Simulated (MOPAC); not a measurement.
**CH4BFOSi (SMILES O=CB[SiH2]F): PM6-D3**

Aim: the adiabatic ionisation energy of CH4BFOSi at PM6-D3, from 2 runs. 

Program for the calculation: MOPAC 23.2.5.

12 further runs of the same task are left out: 12 set aside as unsound or not needed.

## (1) Starting point

CH4BFOSi has 9 atoms, charge 0, and is taken as a singlet. SMILES: `O=CB[SiH2]F`. All atoms were displaced at random from a relaxed shape. The run starts from this shape.

Bond lengths: O1–C2 1.223 Å, C2–B3 1.528 Å, B3–Si4 2.012 Å, Si4–F5 1.613 Å, C2–H6 1.123 Å, B3–H7 1.171 Å, Si4–H8 1.486 Å, Si4–H9 1.485 Å. Some angles: O1–C2–B3 89.5°, C2–B3–Si4 120.3°, B3–Si4–F5 110.5°, O1–C2–H6 124.0°, B3–C2–H6 146.4°, C2–B3–H7 116.3°, Si4–B3–H7 123.2°, B3–Si4–H8 109.6°, B3–Si4–H9 111.6°, F5–Si4–H8 106.9°.

## (2) A structure relaxation at PM6-D3

mol.mop reads:

```
PM6-D3 EF DISP PRECISE SINGLET GNORM=0.02 GRADIENTS CYCLES=300 THREADS=1 AUX(PRECISION=6)
CH4BFOSi optimise

O     -0.790706 +1     0.766573 +1     1.691387 +1
C     -0.126319 +1     1.436464 +1     0.912904 +1
B      0.636046 +1     0.178078 +1     0.500808 +1
Si    -0.084443 +1    -1.015724 +1    -0.949642 +1
F     -1.365949 +1    -0.336499 +1    -1.655751 +1
H     -0.256117 +1     2.542178 +1     0.765767 +1
H      1.591593 +1    -0.079205 +1     1.127427 +1
H      0.945613 +1    -1.197223 +1    -2.004521 +1
H     -0.493184 +1    -2.339732 +1    -0.415776 +1
```

Run with:

```console
$ mopac mol.mop
```

mol.out, cut to the lines that bear on the results:

```text
MOPAC v23.2.5
PM6-D3 CALCULATION RESULTS
[...]
 *  GNORM      - EXIT WHEN GRADIENT NORM DROPS BELOW 0.020
[...]
           Empirical Formula: C H4 O B Si F  =     9 atoms
      MOLECULAR POINT GROUP   :   C1
[...]
 CYCLE:     1 TIME:   0.012 TIME LEFT:  2.00D  GRAD.:    78.873 HEAT: -60.82257
[...]
 CYCLE:    61 TIME:   0.004 TIME LEFT:  2.00D  GRAD.:     0.016 HEAT: -67.92523
[...]
     SCF FIELD WAS ACHIEVED
[...]
                              SUM =        -67.92523 KCAL/MOL = FINAL HEAT OF FORMATION
          TOTAL ENERGY            =      -1066.75455 EV
          ELECTRONIC ENERGY       =      -2668.72976 EV
          CORE-CORE REPULSION     =       1601.97521 EV
          COSMO AREA              =        127.49 SQUARE ANGSTROMS
          COSMO VOLUME            =        117.01 CUBIC ANGSTROMS
          GRADIENT NORM           =          0.01586          =       0.00529 PER ATOM
          IONIZATION POTENTIAL    =          9.309992 EV
          HOMO LUMO ENERGIES (EV) =         -9.310 -1.585
          NO. OF FILLED LEVELS    =         14
          MOLECULAR WEIGHT        =         89.9359         POINT GROUP:  C1
[...]
                             CARTESIAN COORDINATES
   1    O       -0.944703310     1.198017624     1.993986344
   2    C       -0.173712983     1.268483814     1.066898029
   3    B        0.629165762     0.071951103     0.456896490
   4   Si       -0.033944092    -1.050253295    -1.091541858
   5    F       -1.380307460    -0.416848761    -1.666983440
   6    H        0.034005261     2.222714324     0.541664397
   7    H        1.707648681    -0.147032775     0.912775305
   8    H        0.957433184    -1.006528084    -2.169285392
   9    H       -0.315716192    -2.403545582    -0.607848241
           Empirical Formula: C H4 O B Si F  =     9 atoms
      MOLECULAR POINT GROUP   :   C1
[...]
              NET ATOMIC CHARGES AND DIPOLE CONTRIBUTIONS
  ATOM NO.   TYPE          CHARGE      No. of ELECS.   s-Pop       p-Pop       d-Pop
    1          O          -0.433051        6.4331     1.85085     4.58221
    2          C           0.274381        3.7256     1.15984     2.56578
    3          B          -0.125467        3.1255     1.24280     1.88267
    4         Si           0.495665        3.5043     1.18422     1.48135     0.83877
    5          F          -0.349733        7.3497     1.92993     5.41980
    6          H           0.089353        0.9106     0.91065
    7          H           0.062568        0.9374     0.93743
    8          H          -0.008424        1.0084     1.00842
    9          H          -0.005291        1.0053     1.00529
 DIPOLE           X         Y         Z       TOTAL
 POINT-CHG.     4.092    -1.652    -2.205     4.933
 HYBRID        -1.025     0.858     0.286     1.367
 SUM            3.067    -0.794    -1.919     3.704
[...]
 * JOB ENDED NORMALLY *
[...]
```

Run time: 0.32 s. Hardware: 1 thread of Arm Neoverse N1, shared host.

Step by step:

```tsv
step	energy from the first frame kept (eV)	largest force (eV/Å)
0	0.0000	2.4511
3	-0.0626	1.0615
6	-0.0891	0.3206
9	-0.1604	0.5288
12	-0.2248	0.9526
15	-0.2756	0.2281
18	-0.2952	0.3166
21	-0.3005	0.1635
24	-0.3035	0.0491
27	-0.3047	0.0505
30	-0.3055	0.0263
33	-0.3058	0.0204
36	-0.3060	0.0126
39	-0.3061	0.0216
42	-0.3062	0.0262
45	-0.3071	0.0344
48	-0.3075	0.0163
51	-0.3077	0.0252
54	-0.3080	0.0137
57	-0.3080	0.0049
60	-0.3080	0.0004
```

After the run. Bond lengths: O1–C2 1.208 Å, C2–B3 1.565 Å, B3–Si4 2.024 Å, Si4–F5 1.595 Å, C2–H6 1.109 Å, B3–H7 1.191 Å, Si4–H8 1.465 Å, Si4–H9 1.464 Å. Some angles: O1–C2–B3 125.6°, C2–B3–Si4 123.6°, B3–Si4–F5 109.4°, O1–C2–H6 122.2°, B3–C2–H6 112.2°, C2–B3–H7 117.1°, Si4–B3–H7 119.2°, B3–Si4–H8 108.9°, B3–Si4–H9 108.8°, F5–Si4–H8 107.1°.

## (3) The doublet cation: a structure relaxation at PM6-D3

ch4bfosi.mop reads:

```
DOUBLET UHF CYCLES=300 CHARGE=1 GNORM=0.05 DISP PM6-D3 AUX(PRECISION=6) THREADS=1
CH4BFOSi optimise

O     -0.944703 1     1.198018 1     1.993986 1
C     -0.173713 1     1.268484 1     1.066898 1
B      0.629166 1     0.071951 1     0.456896 1
Si    -0.033944 1    -1.050253 1    -1.091542 1
F     -1.380307 1    -0.416849 1    -1.666983 1
H      0.034005 1     2.222714 1     0.541664 1
H      1.707649 1    -0.147033 1     0.912775 1
H      0.957433 1    -1.006528 1    -2.169285 1
H     -0.315716 1    -2.403546 1    -0.607848 1
```

Run with:

```console
$ mopac ch4bfosi.mop
```

ch4bfosi.out, cut to the lines that bear on the results:

```text
MOPAC v23.2.5
PM6-D3 CALCULATION RESULTS
[...]
 *  GNORM      - EXIT WHEN GRADIENT NORM DROPS BELOW 0.050
[...]
           Empirical Formula: C H4 O B Si F  =     9 atoms
      MOLECULAR POINT GROUP   :   C1
[...]
 CYCLE:     1 TIME:   0.055 TIME LEFT:  2.00D  GRAD.:    57.343 HEAT:  134.3236
[...]
 CYCLE:    65 TIME:   0.004 TIME LEFT:  2.00D  GRAD.:     0.092 HEAT:  129.4725
[...]
     SCF FIELD WAS ACHIEVED
[...]
                              SUM =        129.47254 KCAL/MOL = FINAL HEAT OF FORMATION
          TOTAL ENERGY            =      -1058.18653 EV
          ELECTRONIC ENERGY       =      -2695.89069 EV
          CORE-CORE REPULSION     =       1637.70416 EV
          COSMO AREA              =        127.63 SQUARE ANGSTROMS
          COSMO VOLUME            =        119.09 CUBIC ANGSTROMS
          GRADIENT NORM           =          0.09151          =       0.03050 PER ATOM
          IONIZATION POTENTIAL    =         14.558334 EV
          ALPHA SOMO LUMO (EV)    =        -14.558 -6.072
          BETA  SOMO LUMO (EV)    =        -14.626 -7.661
          NO. OF ALPHA ELECTRONS  =         14
          NO. OF BETA  ELECTRONS  =         13
          MOLECULAR WEIGHT        =         89.9359         POINT GROUP:  C1
[...]
              NET ATOMIC CHARGES AND DIPOLE CONTRIBUTIONS
  ATOM NO.   TYPE          CHARGE      No. of ELECS.   s-Pop       p-Pop       d-Pop
    1          O           0.066795        5.9332     1.86367     4.06953
    2          C           0.046258        3.9537     1.23234     2.72140
    3          B           0.165377        2.8346     1.35733     1.47729
    4         Si           0.772960        3.2270     1.14587     1.29912     0.78204
    5          F          -0.347135        7.3471     1.92949     5.41765
    6          H           0.253683        0.7463     0.74632
    7          H           0.045322        0.9547     0.95468
    8          H          -0.001521        1.0015     1.00152
    9          H          -0.001740        1.0017     1.00174
 DIPOLE           X         Y         Z       TOTAL
 POINT-CHG.     4.702    -0.118     0.832     4.776
 HYBRID        -1.122     1.402     0.799     1.966
 SUM            3.580     1.285     1.631     4.139
[...]
                    (S**2)  =    0.779894
[...]
 * JOB ENDED NORMALLY *
[...]
```

Wall time 0.42 s (1 thread of Arm Neoverse N1, shared host).

Step by step:

```tsv
step	energy from the first frame kept (eV)	largest force (eV/Å)
0	0.0000	1.7129
3	-0.1068	1.0786
6	-0.1689	0.3349
9	-0.1906	0.1051
12	-0.1988	0.1276
15	-0.2069	0.0724
18	-0.2095	0.0410
21	-0.2100	0.0136
24	-0.2101	0.0124
27	-0.2102	0.0062
30	-0.2102	0.0094
33	-0.2103	0.0038
36	-0.2103	0.0026
39	-0.2103	0.0090
42	-0.2103	0.0021
45	-0.2104	0.0026
48	-0.2104	0.0018
51	-0.2104	0.0030
54	-0.2104	0.0033
57	-0.2104	0.0024
60	-0.2100	0.0403
63	-0.2104	0.0052
64	-0.2104	0.0030
```

After the run. Bond lengths: O1–C2 1.189 Å, C2–B3 1.661 Å, B3–Si4 2.095 Å, Si4–F5 1.588 Å, C2–H6 1.118 Å, B3–H7 1.189 Å, Si4–H8 1.455 Å, Si4–H9 1.455 Å. Some angles: O1–C2–B3 123.5°, C2–B3–Si4 112.2°, B3–Si4–F5 101.6°, O1–C2–H6 129.2°, B3–C2–H6 107.4°, C2–B3–H7 108.5°, Si4–B3–H7 139.3°, B3–Si4–H8 104.0°, B3–Si4–H9 103.9°, F5–Si4–H8 111.0°.

## (4) Summary of results

Level: PM6-D3.

| quantity | value |
| --- | --- |
| run 1, PM6-D3: total energy at the end | -39.20251 Eh |
| run 1, PM6-D3: dipole moment | 3.70 D |
| run 1, PM6-D3: HOMO energy | -9.31 eV |
| run 1, PM6-D3: LUMO energy | -1.58 eV |
| run 1, PM6-D3: HOMO–LUMO gap | 7.73 eV |
| run 1, PM6-D3: dispersion energy | -6.19 kJ/mol |
| run 1, PM6-D3: heat of formation | -67.9 kcal/mol |
| doublet cation: total energy at the end | -38.88764 Eh |
| doublet cation: HOMO energy (over α and β) | -14.56 eV |
| doublet cation: LUMO energy (over α and β) | -7.66 eV |
| doublet cation: dispersion energy | -6.92 kJ/mol |
| doublet cation: heat of formation | 129.5 kcal/mol |
| doublet cation: ⟨S²⟩ | 0.780 |
| adiabatic ionisation energy (to the doublet cation, no zero-point term) | 8.560 eV |

In words: The adiabatic ionisation energy (to the doublet cation, no zero-point term) is 8.56 eV (197 kcal/mol). The optimisation (run 1, PM6-D3) took 60 steps and changed the energy by -0.308 eV. The optimisation (doublet cation) took 64 steps and changed the energy by -0.210 eV.
